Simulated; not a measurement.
**K2AlPbF6 (element-swapped structure): how the settings move a single-point run**

How sensitive is a single-point run of K2AlPbF6 (element-swapped structure) to its settings? A reference run comes first, then four runs with altered input.

Program: an electronic-structure code. Level of theory: reference: DFT r2SCAN, plane waves, PAW, scalar-relativistic, no spin polarisation. These are calculated values, not measurements.

### 1 The starting structure

Symmetry: Fm-3m, No. 225, cubic system. The conventional cell has a = 8.387 Å, b = 8.387 Å, c = 8.387 Å, α = 90.00°, β = 90.00°, γ = 90.00°. K (site symmetry -43m) is surrounded by 12 F at 2.97 Å. Around Pb (site symmetry m-3m) lie 6 F at 2.33 Å. Around Al (site symmetry m-3m) lie 6 F at 1.87 Å. F (site symmetry 4mm) is surrounded by 1 Al at 1.87 Å and 1 Pb at 2.33 Å.

Structure file:

```cif
data_structure
_symmetry_space_group_name_H-M 'P 1'
_symmetry_Int_Tables_number 1
_cell_length_a 5.9305
_cell_length_b 5.9305
_cell_length_c 5.9305
_cell_angle_alpha 60.000
_cell_angle_beta 60.000
_cell_angle_gamma 60.000
_cell_volume 147.49
loop_
_atom_site_label
_atom_site_type_symbol
_atom_site_fract_x
_atom_site_fract_y
_atom_site_fract_z
_atom_site_occupancy
K1 K 0.25000 0.25000 0.25000 1
K2 K 0.75000 0.75000 0.75000 1
Pb1 Pb 0.50000 0.50000 0.50000 1
Al1 Al 0.00000 0.00000 0.00000 1
F1 F 0.77750 0.22250 0.22250 1
F2 F 0.22250 0.77750 0.22250 1
F3 F 0.22250 0.77750 0.77750 1
F4 F 0.77750 0.22250 0.77750 1
F5 F 0.22250 0.22250 0.77750 1
F6 F 0.77750 0.77750 0.22250 1
```

### 2 The reference run

input.yaml reads:

```yaml
crystal:
  lattice:
    - [0.0, 4.193525, 4.193525]
    - [4.193525, 0.0, 4.193525]
    - [4.193525, 4.193525, 0.0]
  atoms:
    - { symbol: K, position: [0.25, 0.25, 0.25] }
    - { symbol: K, position: [0.75, 0.75, 0.75] }
    - { symbol: Pb, position: [0.5, 0.5, 0.5] }
    - { symbol: Al, position: [0.0, 0.0, 0.0] }
    - { symbol: F, position: [0.7775, 0.2225, 0.2225] }
    - { symbol: F, position: [0.2225, 0.7775, 0.2225] }
    - { symbol: F, position: [0.2225, 0.7775, 0.7775] }
    - { symbol: F, position: [0.7775, 0.2225, 0.7775] }
    - { symbol: F, position: [0.2225, 0.2225, 0.7775] }
    - { symbol: F, position: [0.7775, 0.7775, 0.2225] }
  symmetry: { tolerance: 0.0003 }
kpoints:
  mp_grid: { grid: [4, 4, 4], shift: [0, 0, 0] }
magnetization:
  spin_polarized: false
scf:
  occupations: { method: cold, width: 0.1447 }
hamiltonian:
  pseudopotentials: { kind: paw }
  xc: r2scan
basis:
  ecutwfc: 500
output:
  forces: true
  stress: true
  eigenvalues: true
  write_density: true
  write_potential: true
  elf: true
  volumetric_format: npy
```

Started as:

```
> dft run input.yaml --threads 1 --pin off --max-ram 2560MiB --backend cpu --events-out ev --progress --plain --runs-dir out
```

Output, cut to the lines that bear on the results:

```text
Warning: RAYON_NUM_THREADS=1 ignored (pool sized by the plan → 1); use --threads N
[...]
Pseudopotentials: kind: paw
Pseudopotential: K, paw, valence charge 9, recommended cutoff 500 eV (meta_gga), K.paw
Pseudopotential: Pb, paw, valence charge 14, recommended cutoff 500 eV (meta_gga), Pb.paw
Pseudopotential: Al, paw, valence charge 3, recommended cutoff 500 eV (meta_gga), Al.paw
Pseudopotential: F, paw, valence charge 7, recommended cutoff 500 eV (meta_gga), F.paw
Functional definition: r2SCAN
[...]
Crystal: 10 atoms, lattice volume = 147.492 Å³
Basis set: ecut = 500 eV, 3719 PW (Γ), exchange–correlation on 180×180×180 points (64 copies of the dense FFT grid, shifted against one another)
Bands: 49, of which v1, the nominal top of the filled ones, is band 39 counted from 1 (38 counted from 0)
Symmetry: 48 space group operations
Space group: Fm-3m (ITA 225), of the structure as read, at distance tolerance 1.6e-3 Å
k-points: 8 of 64
[...]
SCF iter   1: F=—  HF=-20414.997833 eV  |F-HF|=—  |Δ(HF+E_count)|=         —  Δρ=6.54e-3  dr2=1.19e-1  dr2_τ=2.13e-1  ethr=1.77e-3  ⟨swp⟩=11.1  Hψ=1984  notcnv=0
[...]
SCF iter   9: F=-20415.198826 eV  HF=-20415.198826 eV  |F-HF|=7.41e-9  |Δ(HF+E_count)|=   1.24e-7  S|Δr|=    0.00e0  Δρ=5.12e-6  dr2=2.79e-8  dr2_τ=2.89e-9  ethr=1.30e-10  ⟨swp⟩=15.8  Hψ=2917  notcnv=0
[...]
SCF converged after 9 iterations
Stability not checked: this state was not tested for a lower state beside it, because cold or Methfessel-Paxton smearing, or corrected tetrahedra, fill the levels in a way that the test cannot read (fill_not_monotonic; see scf.lower_state_search)
Free energy (F): -20415.198826 eV
[...]
E sigma→0 (E₀):  -20415.193801 eV
Entropy (-TS):   -0.015075 eV (-1.507 meV/atom)
Fermi energy:    10.577688 eV
[...]
--- Forces (eV/Å), atoms counted from 1 ---
  atom   1  K     -0.00000000     0.00000000     0.00000000
  atom   2  K      0.00000000    -0.00000000    -0.00000000
  atom   3  Pb     0.00000000    -0.00000000     0.00000000
  atom   4  Al    -0.00000000    -0.00000000    -0.00000000
  atom   5  F     -2.06285601    -0.00000000     0.00000000
  atom   6  F      0.00000000    -2.06285601     0.00000000
  atom   7  F      2.06285601     0.00000000     0.00000000
  atom   8  F     -0.00000000     2.06285601    -0.00000000
[...]
--- Stress (GPa, compression-positive) ---
        8.814279      -0.000000       0.000000
       -0.000000       8.814279      -0.000000
        0.000000       0.000000       8.814279
  P = ⅓ Tr σ = 8.8143 GPa (88.143 kbar)
--- Band table (eV; the first three rows and the last of 8) ---
[...]
```

Run time: 14 s. Hardware: 1 thread of Arm Neoverse V1, shared host; peak memory 0.81 GiB.

### 3 Variant: symmetry.detect false, tolerance left out

input.yaml, as its differences from that of step 2:

```diff
@@ -16,3 +16,3 @@
     - { symbol: F, position: [0.7775, 0.7775, 0.2225] }
-  symmetry: { tolerance: 0.0003 }
+  symmetry: { detect: false }
 kpoints:
@@ -32,5 +32 @@
   eigenvalues: true
-  write_density: true
-  write_potential: true
-  elf: true
-  volumetric_format: npy
```

Started as:

```
> dft run input.yaml --threads 1 --pin off --max-ram 2560MiB --backend cpu --events-out ev --progress --plain --runs-dir out
```

Output, cut to the lines that bear on the results:

```text
Warning: RAYON_NUM_THREADS=1 ignored (pool sized by the plan → 1); use --threads N
[...]
[... 6 set-up lines as earlier in the session ...]
[...]
Crystal: 10 atoms, lattice volume = 147.492 Å³
Basis set: ecut = 500 eV, 3719 PW (Γ), exchange–correlation on 180×180×180 points (64 copies of the dense FFT grid, shifted against one another)
Bands: 49, of which v1, the nominal top of the filled ones, is band 39 counted from 1 (38 counted from 0)
Symmetry: 1 space group operations
k-points: 36 of 64 (time reversal used)
[...]
Fermi energy:    10.577687 eV
Step filling:    the computed levels leave a gap of 0.0000 eV = 0.0 smearing widths at the electron count; against every level under it full and every level over it empty, smearing changes F+E_penalty+E_count by -8.460 meV and its σ→0 estimate by -3.435 meV
[...]
--- Forces (eV/Å), atoms counted from 1 ---
  atom   1  K     -0.00000223     0.00001560    -0.00000217
  atom   2  K      0.00002241     0.00002082    -0.00001515
  atom   3  Pb    -0.00001178    -0.00001921     0.00001096
  atom   4  Al    -0.00000649    -0.00001112     0.00000592
  atom   5  F     -2.06289402     0.00003834    -0.00001869
  atom   6  F      0.00003223    -2.06291973    -0.00004767
  atom   7  F      2.06281704    -0.00000458    -0.00000354
  atom   8  F     -0.00000979     2.06279214     0.00002662
[...]
--- Stress (GPa, compression-positive) ---
        8.814251      -0.000034       0.000014
       -0.000034       8.814250       0.000063
        0.000014       0.000063       8.814256
  P = ⅓ Tr σ = 8.8143 GPa (88.143 kbar)
--- Band table (eV; the first three rows and the last of 36) ---
[...]
```

It took 61 s on 1 thread of Arm Neoverse V1, shared host; peak memory 0.84 GiB.

Energy and cycle count are those of the reference, so the change (use of symmetry) left the result and the number of cycles as they were.

### 4 Changing settings: occupations.method tetrahedron, width left out

input.yaml, as its differences from that of step 2:

```diff
@@ -22,3 +22,3 @@
 scf:
-  occupations: { method: cold, width: 0.1447 }
+  occupations: { method: tetrahedron }
 hamiltonian:
@@ -32,5 +32 @@
   eigenvalues: true
-  write_density: true
-  write_potential: true
-  elf: true
-  volumetric_format: npy
```

Started as:

```
> dft run input.yaml --threads 1 --pin off --max-ram 2560MiB --backend cpu --events-out ev --progress --plain --runs-dir out
```

Output, cut to the lines that bear on the results:

```text
Warning: output.forces, output.stress, relax.cell or npt_langevin: where a Kohn–Sham band that disperses or a degenerate level is filled in part under the method tetrahedron, the forces or the stress that this run publishes need not agree with its energy (scf.occupations.method in the [...]
Warning: RAYON_NUM_THREADS=1 ignored (pool sized by the plan → 1); use --threads N
band count auto-derived: 50 (N_el = 77.0; filled up to band 39; 49 by the electrons, moments and atoms)
[...]
[... 6 set-up lines as earlier in the session ...]
[...]
Crystal: 10 atoms, lattice volume = 147.492 Å³
[...]
SCF converged after 9 iterations
Stability not checked: this state was not tested for a lower state beside it, because cold or Methfessel-Paxton smearing, or corrected tetrahedra, fill the levels in a way that the test cannot read (fill_not_monotonic; see scf.lower_state_search)
Free energy (F): -20415.213394 eV
[...]
E sigma→0 (E₀):  -20415.213394 eV
Entropy (-TS):   0.001255 eV (0.125 meV/atom)
Fermi energy:    10.564145 eV
[...]
--- Forces (eV/Å), atoms counted from 1 ---
  atom   1  K     -0.00000000    -0.00000000    -0.00000000
  atom   2  K     -0.00000000     0.00000000    -0.00000000
  atom   3  Pb     0.00000000    -0.00000000    -0.00000000
  atom   4  Al    -0.00000000     0.00000000     0.00000000
  atom   5  F     -2.04362669    -0.00000000    -0.00000000
  atom   6  F      0.00000000    -2.04362669     0.00000000
  atom   7  F      2.04362669     0.00000000     0.00000000
  atom   8  F     -0.00000000     2.04362669    -0.00000000
[...]
--- Stress (GPa, compression-positive) ---
        8.809709       0.000000       0.000000
       -0.000000       8.809709      -0.000000
       -0.000000       0.000000       8.809709
  P = ⅓ Tr σ = 8.8097 GPa (88.097 kbar)
--- Band table (eV; the first three rows and the last of 8) ---
[...]
```

Run time: 11 s. Hardware: 1 thread of Arm Neoverse V1, shared host; peak memory 0.81 GiB.

Changing the smearing moves the energy by -2.0 meV/atom (σ→0 values).

### 5 Variant: occupations.method gaussian, occupations.width 0.05

input.yaml, as its differences from that of step 2:

```diff
@@ -22,3 +22,3 @@
 scf:
-  occupations: { method: cold, width: 0.1447 }
+  occupations: { method: gaussian, width: 0.05 }
 hamiltonian:
@@ -32,5 +32 @@
   eigenvalues: true
-  write_density: true
-  write_potential: true
-  elf: true
-  volumetric_format: npy
```

Started as:

```
> dft run input.yaml --threads 1 --pin off --max-ram 2560MiB --backend cpu --events-out ev --progress --plain --runs-dir out
```

Output, cut to the lines that bear on the results:

```text
Warning: RAYON_NUM_THREADS=1 ignored (pool sized by the plan → 1); use --threads N
[...]
[... 6 set-up lines as earlier in the session ...]
[...]
Crystal: 10 atoms, lattice volume = 147.492 Å³
Basis set: ecut = 500 eV, 3719 PW (Γ), exchange–correlation on 180×180×180 points (64 copies of the dense FFT grid, shifted against one another)
Bands: 49, of which v1, the nominal top of the filled ones, is band 39 counted from 1 (38 counted from 0)
[... 1 set-up line as earlier in the session ...]
[...]
SCF converged after 10 iterations
Free energy (F): -20415.195389 eV
[...]
E sigma→0 (E₀):  -20415.191501 eV
Entropy (-TS):   -0.007776 eV (-0.778 meV/atom)
Fermi energy:    10.578560 eV
[...]
--- Forces (eV/Å), atoms counted from 1 ---
  atom   1  K      0.00000000    -0.00000000     0.00000000
  atom   2  K      0.00000000     0.00000000     0.00000000
  atom   3  Pb     0.00000000    -0.00000000    -0.00000000
  atom   4  Al    -0.00000000     0.00000000    -0.00000000
  atom   5  F     -2.06172185    -0.00000000     0.00000000
  atom   6  F      0.00000000    -2.06172185     0.00000000
  atom   7  F      2.06172185     0.00000000     0.00000000
  atom   8  F     -0.00000000     2.06172185    -0.00000000
[...]
--- Stress (GPa, compression-positive) ---
        8.781737      -0.000000       0.000000
        0.000000       8.781737      -0.000000
        0.000000      -0.000000       8.781737
  P = ⅓ Tr σ = 8.7817 GPa (87.817 kbar)
--- Band table (eV; the first three rows and the last of 8) ---
[...]
```

It took 12 s on 1 thread of Arm Neoverse V1, shared host; peak memory 0.82 GiB.

Changing the smearing leaves the energy as it was (+0.2 meV/atom).

### 6 Changed: ecutwfc 14.7 Ry

input.yaml, as its differences from that of step 2:

```diff
@@ -27,3 +27,3 @@
 basis:
-  ecutwfc: 500
+  ecutwfc: "14.7 Ry"
 output:
@@ -32,5 +32 @@
   eigenvalues: true
-  write_density: true
-  write_potential: true
-  elf: true
-  volumetric_format: npy
```

Started as:

```
> dft run input.yaml --threads 1 --pin off --max-ram 2560MiB --backend cpu --events-out ev --progress --plain --runs-dir out
```

Output, cut to the lines that bear on the results:

```text
Warning: basis.ecutwfc = 200.00368890801178 eV is below the records' recommended 500 eV, and the density's cutoff is lower with it unless basis.ecutrho_ratio is high enough to keep the records' density cutoff: compare with a run at a higher cutoff
Warning: RAYON_NUM_THREADS=1 ignored (pool sized by the plan → 1); use --threads N
[...]
[... 6 set-up lines as earlier in the session ...]
[...]
Crystal: 10 atoms, lattice volume = 147.492 Å³
Basis set: ecut = 200.00368890801178 eV, 941 PW (Γ), exchange–correlation on 120×120×120 points (64 copies of the dense FFT grid, shifted against one another)
[...]
SCF converged after 9 iterations
Stability not checked: this state was not tested for a lower state beside it, because cold or Methfessel-Paxton smearing, or corrected tetrahedra, fill the levels in a way that the test cannot read (fill_not_monotonic; see scf.lower_state_search)
Free energy (F): -20345.619134 eV
[...]
E sigma→0 (E₀):  -20345.616309 eV
Entropy (-TS):   -0.008474 eV (-0.847 meV/atom)
Fermi energy:    10.652831 eV
[...]
--- Forces (eV/Å), atoms counted from 1 ---
  atom   1  K      0.00000000     0.00000000     0.00000000
  atom   2  K     -0.00000000     0.00000000     0.00000000
  atom   3  Pb     0.00000000    -0.00000000     0.00000000
  atom   4  Al    -0.00000000     0.00000000    -0.00000000
  atom   5  F      0.23217413    -0.00000000    -0.00000000
  atom   6  F      0.00000000     0.23217413    -0.00000000
  atom   7  F     -0.23217413     0.00000000     0.00000000
  atom   8  F     -0.00000000    -0.23217413     0.00000000
[...]
--- Stress (GPa, compression-positive) ---
        8.186784      -0.000000       0.000000
       -0.000000       8.186784       0.000000
        0.000000       0.000000       8.186784
  P = ⅓ Tr σ = 8.1868 GPa (81.868 kbar)
--- Band table (eV; the first three rows and the last of 8) ---
[...]
```

Wall time 4 s (1 thread of Arm Neoverse V1, shared host); peak memory 0.42 GiB.

Changing the cutoff moves the energy by +6.96 eV/atom, and the pressure goes from 8.8 to 8.2 GPa and the largest force goes from 2.06 to 0.23 eV/Å. The lower cutoff gives the higher energy: the smaller basis describes the state less well. The log warns that the cutoff is under what these potentials recommend, so the shift is basis error. The variant is not converged in its settings.

### 7 Side by side

```
                                                   run     ending        energy change  pressure (GPa)  gap (eV)  force (eV/Å)  cycles  time
                                             reference  converged                    0             8.8      0.00          2.06       9  14 s
          1: symmetry.detect false, tolerance left out  converged         0.0 meV/atom             8.8      0.00          2.06       9  61 s
     2: occupations.method tetrahedron, width left out  converged  -2.0 meV/atom (σ→0)             8.8      0.00          2.04       9  11 s
3: occupations.method gaussian, occupations.width 0.05  converged  +0.2 meV/atom (σ→0)             8.8      0.00          2.06      10  12 s
                                    4: ecutwfc 14.7 Ry  converged        +6.96 eV/atom             8.2      0.00          0.23       9   4 s
```

Times don't compare one to one where runs were asked for different outputs or read a saved state (see the inputs); cycles may leave out searches for a lower state.

Residual by cycle in the longest SCF loop of each run; runs are numbered as in the table. The quantity is the density residual dr2, in eV.

```
cycle  reference    run 1    run 2    run 3    run 4
    1      0.119    0.119    0.115    0.117     18.2
    2     0.0287   0.0286   0.0567   0.0388     2.76
    3     0.0145   0.0144  0.00968   0.0204   0.0932
    4    0.00325  0.00323  0.00289  0.00596   0.0242
    5     3.8e-4   3.8e-4   2.9e-4  0.00124  0.00655
    6     2.8e-5   2.7e-5   2.3e-5   1.1e-4   4.2e-4
    7     4.5e-6   4.4e-6   2.4e-6   1.4e-5   4.2e-5
    8     5.7e-7   5.6e-7   2.5e-7   2.5e-6   6.6e-6
    9     2.8e-8   4.8e-8   2.1e-8   1.5e-7   8.2e-8
   10          -        -        -   3.5e-9        -
```

What this shows: Run 4 ran under the cutoff that the potentials recommend, as the log warns, so basis error is mixed into its values. Of the variants the dearest is «symmetry.detect false, tolerance left out» (61 s), the cheapest «ecutwfc 14.7 Ry» (4 s), on a shared host.

The reference has limits of its own: it is run without spin, though an odd electron count or open d shells could carry moments; its mesh is coarse for a cell with so small a gap or none; the cell is far from equilibrium (9 GPa, forces up to 2.1 eV/Å), so its values aren't those of the relaxed material; the structure is made up and not relaxed.
